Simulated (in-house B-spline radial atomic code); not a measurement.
**Am¹⁰⁺: ionisation energy by several methods**

One table from this session's results is given with a row withheld; the runs are named, their logs left out.

Program: in-house B-spline radial atomic code version 1. Level of theory: scalar-relativistic (X2C), several functionals, spin-polarised; spherical all-electron atom at the radial basis limit. These are calculated values, not measurements, unless marked.

### The atom as given

* element: americium (Z = 95)
* charge: +10
* electrons: 85
* configuration: [Xe] 4f14 5d10 5f3 6s2 6p2
* nucleus: Fermi, rms radius 5.905 fm

The outer shells:

[Xe] 4f14 5d10 5f3 6s2 6p2
```
[Xe] core
4f [↑↓][↑↓][↑↓][↑↓][↑↓][↑↓][↑↓]
5d [↑↓][↑↓][↑↓][↑↓][↑↓]
5f [↑ ][↑ ][↑ ][  ][  ][  ][  ]
6s [↑↓]
6p [↑ ][↑ ][  ]
```

Where spins are not typed, each open shell is filled with up spins first.

The first run:

Input settings:

```ini
Z = 95
electrons = 85.0
configuration = [Xe] 4f14 5d10 5f3 6s2 6p2
hamiltonian = x2c
method = optx,lyp
spin_polarised = True
nucleus = fermi
rms_radius = 5.9048
mass_number = 243
atomic_mass = 243.061379889
speed_of_light = 137.035999084
```

Among the steps run: OLYP, a GGA; PBEsol, a GGA; LDA (VWN5); BP86, a GGA; AM05, a GGA; BLYP, a GGA.

One of the session's tables, all rows but one given; the rest of the session is left out.

```
    method  ΔSCF (eV)
LDA (VWN5)     155.85
      OLYP     156.42
    PBEsol     155.71
      BP86     155.72
      AM05     155.74
      BLYP          ?
```

Q: Estimate the row for BLYP from the others.

**Answer.** ΔSCF (eV): 155.26. In the column «ΔSCF (eV)» it is the lowest.

Members of this set that are not shown: 12 used exact exchange with fractional occupations of an open shell, which is unsound here.

Timing: 6 timed runs behind this needed 0.36 to 0.46 s of wall time each (median 0.38 s), on one thread (processor not recorded).
